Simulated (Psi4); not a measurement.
**HfCl4 (hafnium tetrachloride): BHLYP/def2-SVP (core potential)**

What is the vertical singlet–triplet gap of HfCl4 (hafnium tetrachloride) at BHLYP/def2-SVP (core potential)? The job is set up through a QCSchema input.

The results are computed with Psi4 1.11.

7 further runs of the same task are left out: 6 that didn't finish, 1 set aside as unsound or not needed. Runs told in other sessions of the task aren't counted.

**1. The system as given**

HfCl4 has 5 atoms, charge 0, and is taken as a singlet. SMILES: `[Cl][Hf]([Cl])([Cl])[Cl]`. The coordinates come from a PBE0-D4/def2-TZVP relaxation.

Bond lengths: Cl1–Hf2 2.318 Å, Hf2–Cl3 2.318 Å, Hf2–Cl4 2.318 Å, Hf2–Cl5 2.318 Å. Angles: Cl1–Hf2–Cl3 109.5°, Cl1–Hf2–Cl4 109.5°, Cl1–Hf2–Cl5 109.5°, Cl3–Hf2–Cl4 109.5°, Cl3–Hf2–Cl5 109.5°, Cl4–Hf2–Cl5 109.5°.

**2. Energy and forces at BHLYP/def2-SVP (core potential)**

Input file input.json:

```json
{
 "schema_name": "qcschema_input",
 "schema_version": 1,
 "molecule": {
  "schema_name": "qcschema_molecule",
  "schema_version": 2,
  "symbols": ["Cl", "Hf", "Cl", "Cl", "Cl"],
  "geometry": [-0.09433513, -0.41294295, 4.35969266, 0.00022677, -5.669e-05, 5.669e-05, 2.84641887, -2.87570963, -1.67815239, -3.99146062, -0.77786796, -1.62658176, 1.23915011, 4.06657724, -1.0550152],
  "molecular_charge": 0,
  "molecular_multiplicity": 1,
  "fix_symmetry": "c1"
 },
 "driver": "gradient",
 "model": {
  "method": "bhhlyp",
  "basis": "def2-SVP"
 },
 "keywords": {
  "puream": true,
  "e_convergence": 1e-09,
  "d_convergence": 1e-08,
  "scf_type": "pk",
  "dft_radial_points": 99,
  "dft_spherical_points": 590,
  "scf_properties": ["MULLIKEN_CHARGES", "MAYER_INDICES", "QUADRUPOLE"]
 }
}
```

The run is started by

```sh
$ psi4 --qcschema input.json -n 1 --memory 2200MB
```

stdout:

```text
[...]
    !!!  WARNING: ECP capability is in beta. Please check occupations closely.  !!!
[...]
  Running in c1 symmetry.
[...]
  Nuclear repulsion =  428.719924223727617
[...]
  Multiplicity = 1
[...]
  Nalpha       = 40
  Nbeta        = 40
[...]
    Number of basis functions: 104
[...]
   @RKS iter   1: -1888.37291131992561   -3.35021e-01   3.87558e-03 ADIIS/DIIS
[...]
   @RKS iter  11: -1888.46817270679912   -2.50111e-12   2.53250e-09 DIIS
[...]
    Orbital Energies [Eh]
    ---------------------
    Doubly Occupied:
       1A   -102.786359     2A   -102.786324     3A   -102.786319
       4A   -102.786316     5A     -9.901750     6A     -9.901738
       7A     -9.901733     8A     -9.901729     9A     -7.555815
      10A     -7.555801    11A     -7.555797    12A     -7.555792
      13A     -7.553746    14A     -7.553745    15A     -7.553731
      16A     -7.553729    17A     -7.553726    18A     -7.553715
      19A     -7.553713    20A     -7.553711    21A     -2.741913
      22A     -1.523129    23A     -1.523126    24A     -1.523124
      25A     -0.948559    26A     -0.933334    27A     -0.933327
      28A     -0.933322    29A     -0.483125    30A     -0.459967
      31A     -0.459961    32A     -0.459956    33A     -0.443556
      34A     -0.443556    35A     -0.423674    36A     -0.423671
[...]
  @RKS Final Energy: -1888.46817270679912
   => Energetics <=
    Nuclear Repulsion Energy =            428.7199242237276167
    One-Electron Energy =               -3475.3812651256939716
    Two-Electron Energy =                1219.3034763324965297
    DFT Exchange-Correlation Energy =     -61.1103081373292198
    Empirical Dispersion Energy =           0.0000000000000000
    VV10 Nonlocal Energy =                  0.0000000000000000
    Total Energy =                      -1888.4681727067991233
[...]
 Multipole Moments:
 ------------------------------------------------------------------------------------
     Multipole            Electronic (a.u.)      Nuclear  (a.u.)        Total (a.u.)
 ------------------------------------------------------------------------------------
 L = 1.  Multiply by 2.5417464519 to convert [e a0] to [Debye]
 Dipole X            :          0.0094834           -0.0093576            0.0001259
 Dipole Y            :         -0.0023649            0.0023394           -0.0000255
 Dipole Z            :          0.0023841           -0.0023393            0.0000448
 Magnitude           :                                                    0.0001360
 L = 2.  Multiply by 1.3450342976 to convert [e a0^2] to [Debye ang]
 Quadrupole XX       :       -491.9208989          434.8302581          -57.0906408
 Quadrupole XY       :          0.0449665           -0.0440332            0.0009332
[...]
  Mulliken Charges: (a.u.)
   Center  Symbol    Alpha    Beta     Spin     Total
       1    CL     8.62235  8.62235  0.00000 -0.24471
       2    HF     5.51060  5.51060  0.00000  0.97881
       3    CL     8.62237  8.62237  0.00000 -0.24473
       4    CL     8.62233  8.62233  0.00000 -0.24466
       5    CL     8.62235  8.62235  0.00000 -0.24470
   Total alpha = 40.00000, Total beta = 40.00000, Total charge = -0.00000
  Mayer Bond Indices:
[...]
  -Total Gradient:
     Atom            X                  Y                   Z
    ------   -----------------  -----------------  -----------------
       1        0.000123872395     0.000562715219    -0.006010453044
       2       -0.000017499164     0.000005027093    -0.000001044970
       3       -0.003924618290     0.003967235368     0.002305216133
       4        0.005534254883     0.001080133499     0.002254496708
       5       -0.001736452413    -0.005615216313     0.001464442626
[...]
```

The result, in JSON:

```text
{
 "driver": "gradient",
 "model": {
  "method": "bhhlyp",
  "basis": "def2-SVP"
 },
 "success": true,
 "return_result": [0.00012387239545989673, 0.000562715218976698, -0.0060104530439236414, -1.749916390756157e-05, 5.027093430150875e-06, -1.0449696657586786e-06, -0.00392461829022038, 0.003967235368112054, 0.0023052161333957447, 0.005534254882847034, 0.001080133499400001, 0.0022544967075197736, -0.0017364524134700424, -0.005615216313496055, 0.0014644426257881295],
 "properties": {
  "calcinfo_nbasis": 104,
  "calcinfo_nmo": 104,
  "calcinfo_nalpha": 40,
  "calcinfo_nbeta": 40,
  "calcinfo_natom": 5,
  "nuclear_repulsion_energy": 428.7199242237276,
  "return_energy": -1888.4681727067991,
  "return_gradient": [0.00012387239545989673, 0.000562715218976698, -0.0060104530439236414, -1.749916390756157e-05, 5.027093430150875e-06, -1.0449696657586786e-06, -0.00392461829022038, 0.003967235368112054, 0.0023052161333957447, 0.005534254882847034, 0.001080133499400001, 0.0022544967075197736, -0.0017364524134700424, -0.005615216313496055, 0.0014644426257881295],
  "scf_one_electron_energy": -3475.381265125694,
  "scf_two_electron_energy": 1219.3034763324965,
  "scf_xc_energy": -61.11030813732922,
  "scf_dipole_moment": [0.00012585928165353977, -2.5545694567918886e-05, 4.483354502760051e-05],
  "scf_total_energy": -1888.4681727067991,
  "scf_total_gradient": [0.00012387239545989673, 0.000562715218976698, -0.0060104530439236414, -1.749916390756157e-05, 5.027093430150875e-06, -1.0449696657586786e-06, -0.00392461829022038, 0.003967235368112054, 0.0023052161333957447, 0.005534254882847034, 0.001080133499400001, 0.0022544967075197736, -0.0017364524134700424, -0.005615216313496055, 0.0014644426257881295],
  "scf_iterations": 11
 }
}
```

Run time: 12 s. Hardware: 1 thread of Intel Xeon 6975P-C (Granite Rapids), shared host; peak memory 0.97 GiB.

**3. The triplet at the same level**

Input file cl4hf.json:

```json
{
 "schema_name": "qcschema_input",
 "schema_version": 1,
 "molecule": {
  "schema_name": "qcschema_molecule",
  "schema_version": 2,
  "symbols": ["Cl", "Hf", "Cl", "Cl", "Cl"],
  "geometry": [-0.09433513, -0.41294295, 4.35969266, 0.00022677, -5.669e-05, 5.669e-05, 2.84641887, -2.87570963, -1.67815239, -3.99146062, -0.77786796, -1.62658176, 1.23915011, 4.06657724, -1.0550152],
  "molecular_charge": 0,
  "molecular_multiplicity": 3,
  "fix_symmetry": "c1",
  "fix_com": true,
  "fix_orientation": true
 },
 "driver": "gradient",
 "model": {
  "method": "bhhlyp",
  "basis": "def2-SVP"
 },
 "keywords": {
  "reference": "uks",
  "puream": true,
  "e_convergence": 1e-09,
  "d_convergence": 1e-08,
  "scf_type": "pk",
  "dft_radial_points": 99,
  "dft_spherical_points": 590,
  "maxiter": 100,
  "scf_properties": ["WIBERG_LOWDIN_INDICES", "LOWDIN_CHARGES", "QUADRUPOLE"]
 }
}
```

The run is started by

```sh
$ psi4 --qcschema cl4hf.json -n 1 --memory 2200MB
```

stdout, shortened:

```text
[...]
  Running in c1 symmetry.
[...]
  Nuclear repulsion =  428.719924223727617
[...]
  Multiplicity = 3
[...]
  Nalpha       = 41
  Nbeta        = 39
[...]
    Number of basis functions: 104
[...]
   @UKS iter   1: -1888.17367001103253   -2.12113e-01   3.07215e-03 DIIS/ADIIS
[...]
   @UKS iter  49: -1888.23658391941785   -1.22782e-11   8.85759e-09 DIIS
[...]
   @S^2 Observed:                2.009821921E+00
[...]
  @UKS Final Energy: -1888.23658391941785
   => Energetics <=
    Nuclear Repulsion Energy =            428.7199242237276167
    One-Electron Energy =               -3475.7623857715411759
    Two-Electron Energy =                1219.9453861366498586
    DFT Exchange-Correlation Energy =     -61.1395085082541030
    Empirical Dispersion Energy =           0.0000000000000000
    VV10 Nonlocal Energy =                  0.0000000000000000
    Total Energy =                      -1888.2365839194178534
  UHF NO Occupations:
  HONO-2 :   39  A 1.9967656
  HONO-1 :   40  A 1.0000000
[...]
 Multipole Moments:
 ------------------------------------------------------------------------------------
     Multipole            Electronic (a.u.)      Nuclear  (a.u.)        Total (a.u.)
 ------------------------------------------------------------------------------------
 L = 1.  Multiply by 2.5417464519 to convert [e a0] to [Debye]
 Dipole X            :          0.7966889           -0.0011338            0.7955551
 Dipole Y            :          0.2314389            0.0002836            0.2317225
 Dipole Z            :         -0.5319883           -0.0002834           -0.5322717
 Magnitude           :                                                    0.9848433
 L = 2.  Multiply by 1.3450342976 to convert [e a0^2] to [Debye ang]
 Quadrupole XX       :       -491.4716360          434.8302570          -56.6413789
 Quadrupole XY       :         -0.7134041           -0.0440329           -0.7574370
[...]
  -Total Gradient:
     Atom            X                  Y                   Z
    ------   -----------------  -----------------  -----------------
       1       -0.005869522324     0.000888826247    -0.025124965178
       2        0.045848887301     0.013385147955    -0.030707231201
       3       -0.039855713381     0.032685540466     0.023957019641
       4        0.020521304498     0.003370512671     0.015362896381
       5       -0.020664171031    -0.050330711281     0.016525161608
[...]
```

The result, in JSON:

```text
{
 "driver": "gradient",
 "model": {
  "method": "bhhlyp",
  "basis": "def2-SVP"
 },
 "success": true,
 "return_result": [-0.005869522324244317, 0.0008888262470876651, -0.025124965177849207, 0.045848887301318614, 0.013385147955406221, -0.030707231201225833, -0.03985571338054317, 0.0326855404658928, 0.023957019640949283, 0.020521304497612414, 0.003370512670927415, 0.01536289638078767, -0.020664171031234913, -0.05033071128079279, 0.01652516160789956],
 "properties": {
  "calcinfo_nbasis": 104,
  "calcinfo_nmo": 104,
  "calcinfo_nalpha": 41,
  "calcinfo_nbeta": 39,
  "calcinfo_natom": 5,
  "nuclear_repulsion_energy": 428.7199242237276,
  "return_energy": -1888.2365839194179,
  "return_gradient": [-0.005869522324244317, 0.0008888262470876651, -0.025124965177849207, 0.045848887301318614, 0.013385147955406221, -0.030707231201225833, -0.03985571338054317, 0.0326855404658928, 0.023957019640949283, 0.020521304497612414, 0.003370512670927415, 0.01536289638078767, -0.020664171031234913, -0.05033071128079279, 0.01652516160789956],
  "scf_one_electron_energy": -3475.762385771541,
  "scf_two_electron_energy": 1219.9453861366499,
  "scf_xc_energy": -61.1395085082541,
  "scf_dipole_moment": [0.7955550547487813, 0.23172249825456914, -0.532271733924083],
  "scf_total_energy": -1888.2365839194179,
  "scf_total_gradient": [-0.005869522324244317, 0.0008888262470876651, -0.025124965177849207, 0.045848887301318614, 0.013385147955406221, -0.030707231201225833, -0.03985571338054317, 0.0326855404658928, 0.023957019640949283, 0.020521304497612414, 0.003370512670927415, 0.01536289638078767, -0.020664171031234913, -0.05033071128079279, 0.01652516160789956],
  "scf_iterations": 49
 }
}
```

Wall time 38 s (1 thread of Intel Xeon 6975P-C (Granite Rapids), shared host); peak memory 0.97 GiB.

**4. What came out**

At BHLYP/def2-SVP (core potential):

| quantity | value |
| --- | --- |
| singlet: total energy | -1888.46817 Eh |
| singlet: dipole moment | 0.00 D |
| singlet: HOMO energy | -10.94 eV |
| singlet: LUMO energy | -1.13 eV |
| singlet: HOMO–LUMO gap | 9.81 eV |
| singlet: largest force on an atom | 0.312 eV/Å |
| triplet: total energy | -1888.23658 Eh |
| triplet: dipole moment | 2.50 D |
| triplet: HOMO energy (highest over α and β) | -4.88 eV |
| triplet: ⟨S²⟩ | 2.010 |
| triplet: largest force on an atom | 2.924 eV/Å |
| vertical energy of the triplet above the singlet | 6.302 eV |

What this shows: At this shape the triplet lies 6.30 eV (608 kJ/mol) above the singlet. The largest force (singlet) is 0.31 eV/Å: the shape isn't a stationary point for this species at this level. Mulliken charges (singlet) run from -0.24 on Cl3 to +0.98 on Hf2; they depend strongly on the basis.
